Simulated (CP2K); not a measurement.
# PM3 run of C2H8BFN2 (SMILES CN(C)B(N)F), part 2 of 2

CP2K 2026.2.

## Step 3: The doublet cation, same level

Input file run.inp:

```
&GLOBAL
 PROJECT_NAME run
 RUN_TYPE ENERGY_FORCE
 PRINT_LEVEL MEDIUM
&END GLOBAL
&FORCE_EVAL
 METHOD Quickstep
 &DFT
  CHARGE 1
  MULTIPLICITY 2
  SPIN_POLARIZED T
  &QS
   METHOD PM3
   EPS_DEFAULT 1.0E-10
   &SE
    &COULOMB
     CUTOFF [angstrom] 50
     RC_RANGE [angstrom] 0
    &END COULOMB
    &EXCHANGE
     CUTOFF [angstrom] 50
     RC_RANGE [angstrom] 0
    &END EXCHANGE
   &END SE
  &END QS
  &POISSON
   PERIODIC NONE
   POISSON_SOLVER ANALYTIC
  &END POISSON
  &SCF
   SCF_GUESS ATOMIC
   EPS_SCF 1.0E-06
   MAX_SCF 40
   &OT
    MINIMIZER CG
    PRECONDITIONER FULL_SINGLE_INVERSE
    LINESEARCH 3PNT
   &END OT
   &OUTER_SCF
    EPS_SCF 1.0E-06
    MAX_SCF 10
   &END OUTER_SCF
  &END SCF
  &PRINT
   &MOMENTS
    PERIODIC F
    REFERENCE COM
    MAX_MOMENT 1
   &END MOMENTS
   &MO_CUBES
    NLUMO 3
    NHOMO -1
    WRITE_CUBE F
   &END MO_CUBES
   &HIRSHFELD OFF
   &END HIRSHFELD
  &END PRINT
 &END DFT
 &SUBSYS
  &CELL
   ABC 19.9 20 19.1
   PERIODIC NONE
  &END CELL
  &COORD
   C      9.377650     8.793400     9.672250
   N      9.856650    10.098500    10.190050
   C     11.139550    10.399500     9.585650
   B      8.946050    11.270900     9.950650
   N      8.463450    11.683200     8.530950
   F      8.319750    11.972800    11.090950
   H      8.357550     8.622500    10.103950
   H      9.283550     8.878200     8.544150
   H     10.004550     8.016900     9.987350
   H     11.570750    11.361400    10.016550
   H     11.888850     9.606700     9.903550
   H     11.140150    10.456500     8.505650
   H      9.275450    11.983100     8.009050
   H      8.011150    10.878800     8.084750
  &END COORD
 &END SUBSYS
 &PRINT
  &FORCES ON
  &END FORCES
 &END PRINT
&END FORCE_EVAL
```

Started as:

```bash
OMP_NUM_THREADS=1 cp2k.psmp -i run.inp > run.out 2>&1
```

The log of the run:

```text
CP2K| version string:                                       CP2K version 2026.2
 CP2K| Input file name                                                   run.inp

 GLOBAL| Basis set file name                                           BASIS_SET
 GLOBAL| Potential file name                                           POTENTIAL
 GLOBAL| Coordinate file name                                      __STD_INPUT__
 GLOBAL| Method name                                                        CP2K
 GLOBAL| Project name                                                        run
 GLOBAL| Run type                                                   ENERGY_FORCE
 GLOBAL| FFT library                                                       FFTW3
 GLOBAL| Diagonalization library                                       ScaLAPACK
 GLOBAL| Global print level                                               MEDIUM
 GLOBAL| Total number of message passing processes                             1
 GLOBAL| Number of threads for this process                                    1
 GLOBAL| CPU model name                                                  UNKNOWN

 CELL| Volume [angstrom^3]:                                          7601.800000
 CELL| Vector a [angstrom]:      19.900     0.000     0.000   |a| =    19.900000
 CELL| Vector b [angstrom]:       0.000    20.000     0.000   |b| =    20.000000
 CELL| Vector c [angstrom]:       0.000     0.000    19.100   |c| =    19.100000
 CELL| Angle (b,c), alpha [degree]:                                    90.000000
 CELL| Angle (a,c), beta  [degree]:                                    90.000000
 CELL| Angle (a,b), gamma [degree]:                                    90.000000
 CELL| Numerically orthorhombic:                                             YES
 CELL| Periodicity                                                          NONE

 GENERATE|  Preliminary Number of Bonds generated:                             0
 GENERATE|  Achieved consistency in connectivity generation.

                                   2008 - 2015

 SEMIEMPIRICAL|                             Coulomb Integral cutoff/taper values
 SEMIEMPIRICAL| Cutoff [a.u.]                                             94.486
 SEMIEMPIRICAL| Taper  [a.u.]                                             94.486
 SEMIEMPIRICAL| Range  [a.u.]                                              0.000

 SEMIEMPIRICAL|                            Exchange Integral cutoff/taper values
 SEMIEMPIRICAL| Cutoff [a.u.]                                             94.486
 SEMIEMPIRICAL| Taper  [a.u.]                                             94.486
 SEMIEMPIRICAL| Range  [a.u.]                                              0.000

 ATOMIC KIND INFORMATION

  1. Atomic kind: C                                     Number of atoms:       2

     Orbital Basis Set                                             Carbon_STO-6G

       Number of orbital shell sets:                                           2
       Number of orbital shells:                                               2
       Number of primitive Cartesian functions:                               12
       Number of Cartesian basis functions:                                    4
       Number of spherical basis functions:                                    4
       Norm type:                                                              2

     AE Potential information for                                         Carbon
       Gaussian exponent of the core charge distribution:               3.373250
       Electronic configuration (s p d ...):                       2   2   0   0

  2. Atomic kind: N                                     Number of atoms:       2

     Orbital Basis Set                                           Nitrogen_STO-6G

       Number of orbital shell sets:                                           2
       Number of orbital shells:                                               2
       Number of primitive Cartesian functions:                               12
       Number of Cartesian basis functions:                                    4
       Number of spherical basis functions:                                    4
       Norm type:                                                              2

     AE Potential information for                                       Nitrogen
       Gaussian exponent of the core charge distribution:               3.555556
       Electronic configuration (s p d ...):                       2   3   0   0

  3. Atomic kind: B                                     Number of atoms:       1

     Orbital Basis Set                                              Boron_STO-6G

       Number of orbital shell sets:                                           2
       Number of orbital shells:                                               2
       Number of primitive Cartesian functions:                               12
       Number of Cartesian basis functions:                                    4
       Number of spherical basis functions:                                    4
       Norm type:                                                              2

     AE Potential information for                                          Boron
       Gaussian exponent of the core charge distribution:               2.974420
       Electronic configuration (s p d ...):                       2   1   0   0

  4. Atomic kind: F                                     Number of atoms:       1

     Orbital Basis Set                                           Fluorine_STO-6G

[... 102 lines left out ...]
  ----------------------------------- OT ---------------------------------------
  Minimizer      : CG                  : conjugate gradient
  Preconditioner : FULL_SINGLE_INVERSE : inversion of
                                         H + eS - 2*(Sc)(c^T*H*c+const)(Sc)^T
  Precond_solver : DEFAULT
  Line search    : 3PNT                : 3 energies
  stepsize       :    0.08000000                  energy_gap     :    0.08000000
  eps_taylor     :   0.10000E-15                  max_taylor     :             4
  ----------------------------------- OT ---------------------------------------

  Step     Update method      Time    Convergence         Total energy    Change
  ------------------------------------------------------------------------------
     1 OT CG       0.64E-01    0.0     0.16507027       -35.1768327807 -3.52E+01
     - OT LS       0.90E-01    0.0                      -36.7771170488
     - OT LS       0.17E+00    0.0                      -37.2166800983
[... 114 lines of this table left out ...]
    40 OT CG       0.29E+00    0.0     0.00154408       -43.2348589718 -5.20E-04

  Leaving inner SCF loop after reaching    40 steps.

  Core-core repulsion energy [eV]:                           3061.05406976863060
  Core Hamiltonian energy [eV]:                             -1878.25171286127556
  Two-electron integral energy [eV]:                        -4718.56540074858822
  Electronic energy [eV]:                                   -4237.53441323556945

  Total energy [eV]:                                        -1176.48034346693908

  Atomic reference energy [eV]:                              1181.30073153812282
  Heat of formation [kcal/mol]:                               111.16079849109605

  outer SCF iter =    1 RMS gradient =   0.15E-02 energy =        -43.2348589718

  ----------------------------------- OT ---------------------------------------
  Minimizer      : CG                  : conjugate gradient
  Preconditioner : FULL_SINGLE_INVERSE : inversion of
                                         H + eS - 2*(Sc)(c^T*H*c+const)(Sc)^T
  Precond_solver : DEFAULT
  Line search    : 3PNT                : 3 energies
  stepsize       :    0.08000000                  energy_gap     :    0.08000000
  eps_taylor     :   0.10000E-15                  max_taylor     :             4
  ----------------------------------- OT ---------------------------------------

  Step     Update method      Time    Convergence         Total energy    Change
  ------------------------------------------------------------------------------
     1 OT CG       0.64E-01    0.1     0.00352296       -43.2353112497 -4.52E-04
     - OT LS       0.90E-01    0.0                      -43.2361471080
     - OT LS       0.36E+00    0.0                      -43.2364513176
[... 48 lines of this table left out ...]
    18 OT CG       0.37E+00    0.0     0.00000084       -43.2398459149 -6.11E-10

  *** SCF run converged in    18 steps ***

  Core-core repulsion energy [eV]:                           3061.05406976863060
  Core Hamiltonian energy [eV]:                             -1878.35295927900052
  Two-electron integral energy [eV]:                        -4718.63431115476305
  Electronic energy [eV]:                                   -4237.67011485638250

  Total energy [eV]:                                        -1176.61604508775144

  Atomic reference energy [eV]:                              1181.30073153812282
  Heat of formation [kcal/mol]:                               108.03144452554807

  outer SCF iter =    2 RMS gradient =   0.84E-06 energy =        -43.2398459149
  outer SCF loop converged in   2 iterations or  170 steps

 POPULATION ANALYSIS

 # Atom  Element  Kind  Atomic population (alpha,beta)   Net charge  Spin moment
      1     C        1           2.051902     2.095543    -0.147445    -0.043641
      3     C        1           2.091363     2.139614    -0.230977    -0.048252
      2     N        2           2.819508     1.919765     0.260727     0.899742
[... 10 lines of this table left out ...]
     14     H        5           0.464699     0.466544     0.068757    -0.001845
 # Total charge and spin        18.000000    17.000000     1.000000

 SE_DIPOLE| Dipole type                                             non-periodic
 SE_DIPOLE| Moment [a.u.]          -1.64149331       1.78172544       0.89817316
 SE_DIPOLE| Moment [Debye]         -4.17225944       4.52869392       2.28292825
 SE_DIPOLE| Derivative [a.u.]       0.00000000       0.00000000       0.00000000

 *** WARNING in qs_scf_post_se.F:140 :: Printing of MO cube files not ***
 *** implemented for Semi-Empirical method.                           ***

 ENERGY| Total FORCE_EVAL ( QS ) energy [hartree]            -43.239845915058453

 FORCES| Atomic forces [hartree/bohr]
 FORCES|   Atom     x               y               z               |f|
 FORCES|      1 -4.46000091E-02  3.79695282E-02  9.70127033E-03   5.93713780E-02
 FORCES|      2  1.79481782E-02 -3.86411082E-02 -5.88767657E-02   7.26756209E-02
 FORCES|      3  4.34389968E-02  9.02447715E-03  5.52743585E-02   7.08776576E-02
[... 11 lines of this table left out ...]
 FORCES| Sum     4.16333634E-16  1.24900090E-15 -5.82867088E-16
 FORCES| Total atomic force                                       1.43981630E-15

 MEMORY| Estimated peak process memory [MiB]                                 140

 -------------------------------------------------------------------------------
 ----                             MULTIGRID INFO                            ----
 -------------------------------------------------------------------------------
 total grid count     :          2970              cutoff [a.u.]            1.00

 -------------------------------------------------------------------------------
 -                                                                             -
 -                                T I M I N G                                  -
 -                                                                             -
 -------------------------------------------------------------------------------
 SUBROUTINE                       CALLS  ASD         SELF TIME        TOTAL TIME
                                MAXIMUM       AVERAGE  MAXIMUM  AVERAGE  MAXIMUM
 CP2K                                 1  1.0    0.004    0.004    2.554    2.554
 qs_forces                            1  2.0    0.000    0.000    2.541    2.541
 qs_energies                          1  3.0    0.000    0.000    2.534    2.534
 scf_env_do_scf                       1  4.0    0.000    0.000    2.528    2.528
 scf_env_do_scf_inner_loop          170  5.0    0.013    0.013    2.491    2.491
 qs_scf_new_mos                     170  6.0    0.001    0.001    2.204    2.204
 qs_scf_loop_do_ot                  170  7.0    0.002    0.002    2.203    2.203
 ot_scf_mini                        170  8.0    0.004    0.004    2.016    2.016
 dbcsr_multiply_generic            3968 10.9    0.115    0.115    1.792    1.792
 qs_ot_get_p                        344  9.0    0.003    0.003    0.892    0.892
 ot_mini                            170  9.0    0.001    0.001    0.811    0.811
 qs_ot_get_derivative               116 10.0    0.001    0.001    0.722    0.722
 make_m2s                          7936 11.9    0.057    0.057    0.712    0.712
 multiply_cannon                   3968 11.9    0.307    0.307    0.534    0.534
 make_images                       7936 12.9    0.142    0.142    0.390    0.390
 -------------------------------------------------------------------------------

 -------------------------------------------------------------------------------
```

It took 3 s on 1 thread of Arm Neoverse N1, shared host; peak memory 0.14 GiB.

## Step 4: Outcome

This closing draws on all 2 parts.

At PM3:

```
                                                   quantity            value
                             singlet C2H8BFN2: total energy     -43.57593 Eh
                            singlet C2H8BFN2: dipole moment           3.83 D
                              singlet C2H8BFN2: HOMO energy         -9.71 eV
                              singlet C2H8BFN2: LUMO energy         -0.37 eV
                            singlet C2H8BFN2: HOMO–LUMO gap          9.34 eV
singlet C2H8BFN2: heat of formation at this unrelaxed shape  -102.9 kcal/mol
                 singlet C2H8BFN2: largest force on an atom       4.106 eV/Å
                               doublet cation: total energy     -43.23985 Eh
  doublet cation: heat of formation at this unrelaxed shape   108.0 kcal/mol
                   doublet cation: largest force on an atom       6.752 eV/Å
         vertical ionisation energy (to the doublet cation)         9.145 eV
```

**Reading.** Removing an electron at fixed nuclei costs 9.15 eV (882 kJ/mol). The largest force (singlet C2H8BFN2) is 4.11 eV/Å: the shape isn't a stationary point for this species at this level.
